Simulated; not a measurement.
# Cu3Sn: the cost of one run

Program: an electronic-structure code. Level of theory: DFT PBEsol, scalar-relativistic, plane waves, PAW. These are calculated values, not measurements.

2 further runs of the same task are left out: 2 set aside as unsound or not needed. Runs told in other sessions of the task aren't counted.

## 1. Starting point

Symmetry: P6_3/mmc, No. 194, hexagonal system. The conventional cell has a = 5.454 Å, b = 5.454 Å, c = 4.292 Å, α = 90.00°, β = 90.00°, γ = 120.00°. Cu (site symmetry mm2) has 8 Cu at 2.55 to 2.90 Å and 4 Sn at 2.72 to 2.73 Å in its first shell of neighbours. Sn (site symmetry -6m2) is surrounded by 12 Cu at 2.72 to 2.73 Å.

Coordinates:

```cif
data_structure
_symmetry_space_group_name_H-M 'P6_3/mmc'
_symmetry_Int_Tables_number 194
_cell_length_a 5.4539
_cell_length_b 5.4539
_cell_length_c 4.2924
_cell_angle_alpha 90.000
_cell_angle_beta 90.000
_cell_angle_gamma 120.000
_cell_volume 110.57
loop_
_atom_site_label
_atom_site_type_symbol
_atom_site_symmetry_multiplicity
_atom_site_Wyckoff_symbol
_atom_site_fract_x
_atom_site_fract_y
_atom_site_fract_z
_atom_site_occupancy
Cu1 Cu 6 h 0.15612 0.84388 0.75000 1
Sn1 Sn 2 c 0.33333 0.66667 0.25000 1
```

It goes back to an entry of the Materials Project, which need not be the stable form.

It is built from the cell relaxed beforehand with the same method (13.82 Å³/atom).

## 2. Zero of energy

The cell is repeated 2 times, 16 atoms in all. The reference gives a free energy of -102864.6202 eV, pressure 0.02 GPa, largest force 0.010 eV/Å and gap on the mesh none (metal). It was computed beforehand with the settings of the runs below.

## 3. Setting up sliding across a plane

The cut lies on the cell's a–b face, a (1 0 0) plane of area 23.41 Å², between layers 0.74 Å apart (Cu below, Cu, Sn above); the cell is 9.4 Å thick. Vector c is tilted by f times 1·a + 0·b (length 5.454 Å) with the atoms' Cartesian places fixed: one unrelaxed fault per cell.

## 4. Point f = 0.200

input.yaml reads:

```yaml
crystal:
  lattice:
    - [2.7269432563, -4.7232042692, 0.0]
    - [0.0, 0.0, -4.2924096079]
    - [8.72621842, 3.7785634154, 0.0]
  atoms:
    - { symbol: Cu, position: [0.0419940956, 0.25, 0.960962177] }
    - { symbol: Cu, position: [0.6419940956, 0.25, 0.460962177] }
    - { symbol: Cu, position: [0.9921951292, 0.75, 0.039024354] }
    - { symbol: Cu, position: [0.3921951292, 0.75, 0.539024354] }
    - { symbol: Cu, position: [0.6732189664, 0.75, 0.304837823] }
    - { symbol: Cu, position: [0.0732189664, 0.75, 0.804837823] }
    - { symbol: Cu, position: [0.5736210336, 0.25, 0.960962177] }
    - { symbol: Cu, position: [0.1736210336, 0.25, 0.460962177] }
    - { symbol: Cu, position: [0.4546448708, 0.25, 0.226775646] }
    - { symbol: Cu, position: [-0.1453551292, 0.25, 0.726775646] }
    - { symbol: Cu, position: [0.2048459044, 0.75, 0.304837823] }
    - { symbol: Cu, position: [0.6048459044, 0.75, 0.804837823] }
    - { symbol: Sn, position: [0.4900866667, 0.75, 0.0495666667] }
    - { symbol: Sn, position: [-0.1099133333, 0.75, 0.5495666667] }
    - { symbol: Sn, position: [-0.0432466667, 0.25, 0.2162333333] }
    - { symbol: Sn, position: [0.3567533333, 0.25, 0.7162333333] }
basis:
  ecutwfc: 420
kpoints:
  mp_grid: { grid: [7, 9, 4] }
hamiltonian:
  xc: pbesol
scf:
  occupations: { method: gaussian, width: 0.15 }
output:
  forces: true
  stress: true
  eigenvalues: true
```

Started as:

```sh
$ dft run input.yaml --threads 2 --pin off --max-ram 5120MiB --backend cpu --events-out ev --progress --plain --runs-dir out
```

Q: Estimate wall time and peak memory on 2 threads of Arm Neoverse V2, shared host.

About 3.6 min, with a peak of 2.1 GiB.
